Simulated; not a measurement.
# RaGaGeH (BaGaGeH-type): from the first guess to the electronic structure, part 4 of 4

Task: find the zero-pressure cell of RaGaGeH (BaGaGeH-type) and describe its electrons. The start comes from a prototype table, not from a measured structure.

DFT PBEsol, scalar-relativistic, plane waves, PAW. Earlier steps stand in the parts before.

## (10) Bands and density of states at the final cell

File input.yaml:

```yaml
crystal:
  lattice:
    - [4.3589490822, 0.0, 0.0]
    - [-2.1794745411, 3.774960639, 0.0]
    - [0.0, 0.0, 5.3183363955]
  atoms:
    - { symbol: Ra, position: [0.3333333333, 0.6666666667, 0.0057571986] }
    - { symbol: Ga, position: [0.0, 0.0, 0.5479826181] }
    - { symbol: Ge, position: [0.6666666667, 0.3333333333, 0.4542267321] }
    - { symbol: H, position: [0.0, 0.0, 0.8719334513] }
basis:
  ecutwfc: 600
  ecutrho_ratio: 5
kpoints:
  mp_grid: { grid: [8, 8, 6] }
  band_path:
    path:
      - [[0.0, 0.0, 0.0], [0.5, 0.0, 0.0], [0.33333333, 0.33333333, 0.0], [0.0, 0.0, 0.0], [0.0, 0.0, 0.5], [0.5, 0.0, 0.5], [0.33333333, 0.33333333, 0.5], [0.0, 0.0, 0.5]]
      - [[0.5, 0.0, 0.5], [0.5, 0.0, 0.0]]
      - [[0.33333333, 0.33333333, 0.5], [0.33333333, 0.33333333, 0.0]]
    npoints: 14
hamiltonian:
  xc: pbesol
scf:
  occupations: { method: gaussian, width: 0.05 }
output:
  forces: true
  stress: true
  eigenvalues: true
  populations: true
  dos: { projected: true, de: 0.02, nscf_kmesh: { grid: [12, 12, 9] } }
  bader: false
```

Standard output:

```text
Warning: RAYON_NUM_THREADS=4 ignored (pool sized by the plan → 4); use --threads N
Engine: dft, aarch64-unknown-linux-gnu
Pseudopotentials: kind: paw
Pseudopotential: Ra, paw, valence charge 20, recommended cutoff 540 eV (normal), Ra.paw
Pseudopotential: Ga, paw, valence charge 13, recommended cutoff 420 eV (normal), Ga.paw
Pseudopotential: Ge, paw, valence charge 14, recommended cutoff 420 eV (normal), Ge.paw
Pseudopotential: H, paw, valence charge 1, recommended cutoff 420 eV (normal), H.paw
Functional definition: PBEsol
  exchange = pbesol_x
  correlation = pbesol_c
Crystal: 4 atoms, lattice volume = 87.512 Å³
Basis set: ecut = 600 eV, 2907 PW (Γ), exchange–correlation on 80×80×96 points (8 copies of the dense FFT grid, shifted against one another)
Bands: 29, of which v1, the nominal top of the filled ones, is band 24 counted from 1 (23 counted from 0)
Symmetry: 6 space group operations
Space group: P3m1 (ITA 156), of the structure as read, at distance tolerance 4.4e-5 Å
k-points: 50 of 384 (time reversal used)
Non-local potential: Ra, projectors of the file, l = 0: 3, l = 1: 3, l = 2: 3, l = 3: 3
Non-local potential: Ga, projectors of the file, l = 0: 2, l = 1: 2, l = 2: 3, l = 3: 1
Non-local potential: Ge, projectors of the file, l = 0: 2, l = 1: 2, l = 2: 3, l = 3: 1
Non-local potential: H, projectors of the file, l = 0: 2, l = 1: 1
PAW form: soft (Blöchl's): semilocal exchange-correlation on the pseudo side does not see the compensation charge
PAW frozen core: Ra, regenerated for the run's functional, and the local potential with it (the file was generated under x = pbe(κ = 0.804, μ = 0.2195149727645171), c = pbe(β = 0.06672455060314922))
PAW frozen core: Ga, regenerated for the run's functional, and the local potential with it (the file was generated under x = pbe(κ = 0.804, μ = 0.2195149727645171), c = pbe(β = 0.06672455060314922))
PAW frozen core: Ge, regenerated for the run's functional, and the local potential with it (the file was generated under x = pbe(κ = 0.804, μ = 0.2195149727645171), c = pbe(β = 0.06672455060314922))
PAW one-centre angular grid: Ra, 590 points (default); XC on 64 Gauss nodes
PAW one-centre angular grid: Ga, 590 points (default); XC on 64 Gauss nodes
PAW one-centre angular grid: Ge, 590 points (default); XC on 64 Gauss nodes
PAW one-centre angular grid: H, 110 points (default); XC on 64 Gauss nodes
Initial density: superposition of atomic densities (chi_scale 0.1, normalization cell, long waves kept (reshape's long-wave potential 0.00 eV rms))
Initial wavefunctions: pseudopotential atomic-orbital guess
Functional: x = pbesol(κ = 0.804, μ = 0.12345679012345678), c = pbesol(β = 0.046)
SCF iter   1: F=—  HF=-23201.740386 eV  |F-HF|=—  |Δ(HF+E_count)|=         —  Δρ=6.08e-2  dr2=6.13e0  ethr=3.10e-3  ⟨swp⟩=9.1  Hψ=7428  notcnv=0
preconditioner: auto → Kerker (q_TF=auto, 2.468 Å⁻¹)  [metal: Δε(μ)=0.045 eV  Ē_g=14.588 eV  σ=0.050 eV  W_gap=0.44  n_scr=22 (ndim 8)  ℏωp=23.8 eV  f_vac=0.000  D(μ)=0.57/eV (n_scr^D=0)]
SCF iter   2: F=—  HF=-23200.340033 eV  |F-HF|=—  |Δ(HF+E_count)|=    1.40e0  Δρ=2.96e-2  dr2=2.06e0  ethr=3.10e-3  ⟨swp⟩=3.0  Hψ=3153  notcnv=0  defer=45
preconditioner: auto → Resta (q_TF=auto, 2.468 Å⁻¹)  ε∞=3.2  [insulator: Δε(μ)=0.217 eV  Ē_g=15.937 eV  σ=0.050 eV  W_gap=0.63  n_scr=22 (ndim 8)  ℏωp=23.8 eV  f_vac=0.000  D(μ)=0.18/eV (n_scr^D=0)  ε∞_Penn≈3.2]
SCF iter   3: F=—  HF=-23199.658409 eV  |F-HF|=—  |Δ(HF+E_count)|=   6.82e-1  Δρ=1.39e-2  dr2=2.60e-1  ethr=3.10e-3  ⟨swp⟩=4.0  Hψ=2717  notcnv=0  defer=45
SCF iter   4: F=—  HF=-23199.557659 eV  |F-HF|=—  |Δ(HF+E_count)|=   1.01e-1  Δρ=4.69e-3  dr2=1.72e-2  ethr=5.41e-4  ⟨swp⟩=3.3  Hψ=2887  notcnv=0  defer=49
SCF iter   5: F=—  HF=-23199.557842 eV  |F-HF|=—  |Δ(HF+E_count)|=   1.82e-4  Δρ=1.87e-3  dr2=3.29e-3  ethr=3.58e-5  ⟨swp⟩=2.4  Hψ=2556  notcnv=0  defer=49
SCF iter   6: F=—  HF=-23199.556458 eV  |F-HF|=—  |Δ(HF+E_count)|=   1.38e-3  Δρ=5.79e-4  dr2=3.24e-4  ethr=6.86e-6  ⟨swp⟩=2.0  Hψ=2491  notcnv=0  defer=49
SCF iter   7: F=—  HF=-23199.556433 eV  |F-HF|=—  |Δ(HF+E_count)|=   2.47e-5  Δρ=1.51e-4  dr2=1.57e-5  ethr=6.75e-7  ⟨swp⟩=2.0  Hψ=2051  notcnv=0  defer=49
SCF iter   8: F=—  HF=-23199.556433 eV  |F-HF|=—  |Δ(HF+E_count)|=   4.54e-7  Δρ=3.85e-5  dr2=1.27e-6  ethr=3.26e-8  ⟨swp⟩=2.1  Hψ=2151  notcnv=0  defer=49
SCF iter   9: F=-23199.556433 eV  HF=-23199.556433 eV  |F-HF|=2.94e-8  |Δ(HF+E_count)|=   2.96e-7  Δρ=9.79e-6  dr2=6.92e-8  ethr=2.08e-10  ⟨swp⟩=12.0  Hψ=9594  notcnv=0
SCF 1 converged in 9 iterations: F = -23199.556433 eV  dr2 = 6.92e-8
NSCF: frozen V_eff on 129 k-points
NSCF: frozen V_eff on 143 k-points
SCF converged after 9 iterations
Free energy (F): -23199.556433 eV
Harris-Foulkes:  -23199.556433 eV  (|F-HF|=2.94e-8)
Internal energy: -23199.556428 eV  (E = F + TS)
E sigma→0 (E₀):  -23199.556430 eV
Entropy (-TS):   -0.000005 eV (-0.001 meV/atom)
Fermi energy:    9.879393 eV
--- Per-component energies (eV) ---
  E_band       = -704.087828
  E_kinetic    = 567.468767
  E_local      = -7185.019906  (includes V_loc(G=0)·N_el)
  E_nonlocal   = 1334.612331
  E_hartree    = 3028.273502
  E_xc         = -747.627499
  E_vxc        = -331.856503  (∫ρ·V_xc dr)
  E_paw        = -15187.999894  (= ΣΔE_a)
  E_vpaw       = -1145.834214  (= ΣTr[D̂ρ^β])
  E_aug_tail   = 0.000256  (compensation charges beyond the density's cutoff)
  E_ewald      = -5011.263114
  E_core_change = 1.999129  (= ΣΔE_core)
  E_smearing   = -0.000005  (= −TS)
  E_closure    = 0.000000  (closes the sum)
  Σ components = -23199.556433   (vs F -23199.556433, Δ=0.00e0)
--- Forces (eV/Å), atoms counted from 1 ---
  atom   1  Ra    -0.00000000    -0.00000000     0.00115210
  atom   2  Ga     0.00000000     0.00000000    -0.00579805
  atom   3  Ge    -0.00000000    -0.00000000    -0.00036620
  atom   4  H     -0.00000000    -0.00000000     0.00468576
  max |Σ_I F_I| component: 3.26e-4 eV/Å
--- Stress (GPa, compression-positive) ---
       -0.043864      -0.000000       0.000000
       -0.000000      -0.043864       0.000000
        0.000000       0.000000      -0.033917
  P = ⅓ Tr σ = -0.0405 GPa (-0.405 kbar)
--- Band table (eV; the first three rows and the last of 50) ---
  k-point 0: bands = ["-53.2979", "-53.2931", "-53.2931", "-53.2843", "-53.2843", "-19.4216", "-13.7685", "-13.7685", "-13.7071", "-13.7071", "-13.6934", "-4.7675", "-4.6987", "-4.6987", "-4.6654", "-4.6654", "-1.5127", "-0.9095", "-0.9095", "0.0306", "5.4449", "8.7760", "9.4322", "9.4322", "10.2889", "13.3180", "13.3180", "13.8623", "14.3473"]
  k-point 1: bands = ["-53.2979", "-53.2931", "-53.2931", "-53.2843", "-53.2843", "-19.4210", "-13.7685", "-13.7685", "-13.7071", "-13.7071", "-13.6934", "-4.7666", "-4.6986", "-4.6986", "-4.6657", "-4.6657", "-1.7328", "-0.9063", "-0.9063", "0.4006", "5.1622", "8.9090", "9.5056", "9.5056", "10.3309", "12.8120", "12.8120", "13.1530", "13.8523"]
  k-point 2: bands = ["-53.2979", "-53.2931", "-53.2931", "-53.2843", "-53.2843", "-19.4200", "-13.7685", "-13.7685", "-13.7072", "-13.7072", "-13.6933", "-4.7649", "-4.6983", "-4.6983", "-4.6663", "-4.6663", "-2.0372", "-0.8997", "-0.8997", "1.0756", "4.5528", "9.2688", "9.6765", "9.6765", "10.2672", "12.1945", "12.1945", "12.6501", "13.1935"]
  k-point 49: bands = ["-53.2978", "-53.2931", "-53.2931", "-53.2842", "-53.2842", "-19.3727", "-13.7685", "-13.7673", "-13.7080", "-13.7071", "-13.6914", "-4.7490", "-4.7121", "-4.6868", "-4.6743", "-4.6618", "-1.7959", "-1.4229", "-1.3855", "2.0477", "3.1953", "6.9206", "7.7259", "9.5067", "12.9706", "13.3122", "14.1522", "14.5229", "14.8901"]
--- Löwdin populations: 4 sites ---
  site symbol       q [e]
     0     Ra     18.2293
     1     Ga     13.4604
     2     Ge     14.7259
     3      H      1.3036
  spilling = 0.005851 (of n_electrons = 48.000000)
```

Wall time 46 s (4 threads of an Arm CPU, shared host); peak memory 0.84 GiB.

In short: volume 21.878 Å³/atom, pressure -0.04 GPa, gap on the mesh 0.19 eV.

Band energies at the corners of the path (eV from the valence-band top), the three nearest on each side:

| point | filled | empty |
| --- | --- | --- |
| Γ | -1.00 -0.35 -0.35 | 0.51 |
| M | -3.18 -1.15 -0.37 | 0.59 1.80 |
| K | -3.23 -2.88 -0.74 | 1.44 3.07 |
| A | -0.13 0.00 0.00 | 0.19 2.17 2.17 |
| L | -3.25 -1.67 -0.64 | 1.83 |
| H | -2.79 -2.10 -0.19 | 3.04 |

Empty levels over 3.2 eV, where the set of bands solved is no longer complete, are left out.

Highest filled and lowest empty level along the path:

| distance (1/Å) | highest filled (eV) | lowest empty (eV) |
| --- | --- | --- |
| 0.00 | -0.35 | 0.51 |
| 0.30 | -0.59 | 1.56 |
| 0.59 | -0.44 | 0.89 |
| 0.87 | -0.37 | 0.63 |
| 1.04 | -0.48 | 1.09 |
| 1.21 | -0.69 | 1.39 |
| 1.45 | -0.67 | 1.43 |
| 1.79 | -0.52 | 2.17 |
| 2.14 | -0.41 | 1.12 |
| 2.40 | -0.32 | 0.53 |
| 2.61 | -0.15 | 0.54 |
| 2.82 | 0.00 | 0.23 |
| 3.10 | -0.40 | 1.40 |
| 3.40 | -0.83 | 1.69 |
| 3.70 | -0.64 | 1.83 |
| 3.87 | -0.51 | 2.32 |
| 4.04 | -0.29 | 3.23 |
| 4.25 | -0.22 | 3.10 |
| 4.59 | -0.69 | 2.39 |
| 4.93 | -0.20 | 1.31 |
| 5.18 | -0.64 | 1.79 |
| 5.39 | -0.72 | 1.08 |
| 5.60 | -0.48 | 0.61 |
| 5.77 | -0.19 | 3.07 |
| 5.98 | -0.40 | 2.69 |
| 6.19 | -0.68 | 1.63 |

The density of states, summed over windows 1 eV wide (valence-band top at zero):

| from | to | total | Ge 4p | Ga 4p | H 1s | Ga 4s | Ge 4s |
| --- | --- | --- | --- | --- | --- | --- | --- |
| -7 | -6 | 0.60 | 0.11 | 0.05 | 0.09 | 0.23 | 0.07 |
| -6 | -5 | 1.09 | 0.13 | 0.16 | 0.24 | 0.24 | 0.20 |
| -5 | -4 | 0.32 | 0.01 | 0.05 | 0.12 | 0.03 | 0.06 |
| -4 | -3 | 0.64 | 0.15 | 0.20 | 0.18 | 0.03 | 0.01 |
| -3 | -2 | 1.53 | 0.46 | 0.50 | 0.29 | 0.11 | 0.03 |
| -2 | -1 | 1.39 | 0.68 | 0.51 | 0.03 | 0.06 | 0.02 |
| -1 | 0 | 2.44 | 1.55 | 0.31 | 0.16 | 0.03 | 0.04 |
| 0 | 1 | 0.10 | 0.01 | 0.03 | 0.00 | 0.01 | 0.01 |
| 1 | 2 | 1.39 | 0.23 | 0.40 | 0.05 | 0.14 | 0.12 |
| 2 | 3 | 1.92 | 0.25 | 0.41 | 0.08 | 0.15 | 0.11 |

Below -7 eV the file holds 2.0 more states, down to its end at -10 eV.

## (11) What came out

This closing draws on all 4 parts. Changes of volume or cell count from the first structure of part 1.

| quantity | value |
| --- | --- |
| space group | P3m1 (No. 156) |
| conventional cell | a = 4.359 Å, b = 4.359 Å, c = 5.318 Å, α = 90.00°, β = 90.00°, γ = 120.00° |
| volume | 21.878 Å³/atom |
| pressure | -0.04 GPa |
| gap | 0.19 eV on the path, direct |

**Reading.** From the first run shown, the volume went from 26.53 to 21.88 Å³/atom (-17.5 %) in 7 runs, where the pressure is zero within 0.04 GPa. The first run had no gap, and one opened on the way. The gap on the path is direct, 0.19 eV, with the valence top at A and the conduction bottom at A; the top 0.3 eV of the valence band is led by Ge 4p (69 % of the projected weight), the lowest 1.5 eV of the conduction band by Ga 4p (43 % of the projected weight). It is the Kohn-Sham gap of a semilocal functional; such gaps usually fall short of measured ones. Spin–orbit coupling is left out, though the cell holds Ra; in elements this heavy it can shift levels and gaps by tenths of an eV. No dispersion term is included, so distances between weakly bound layers or units are the least certain numbers.
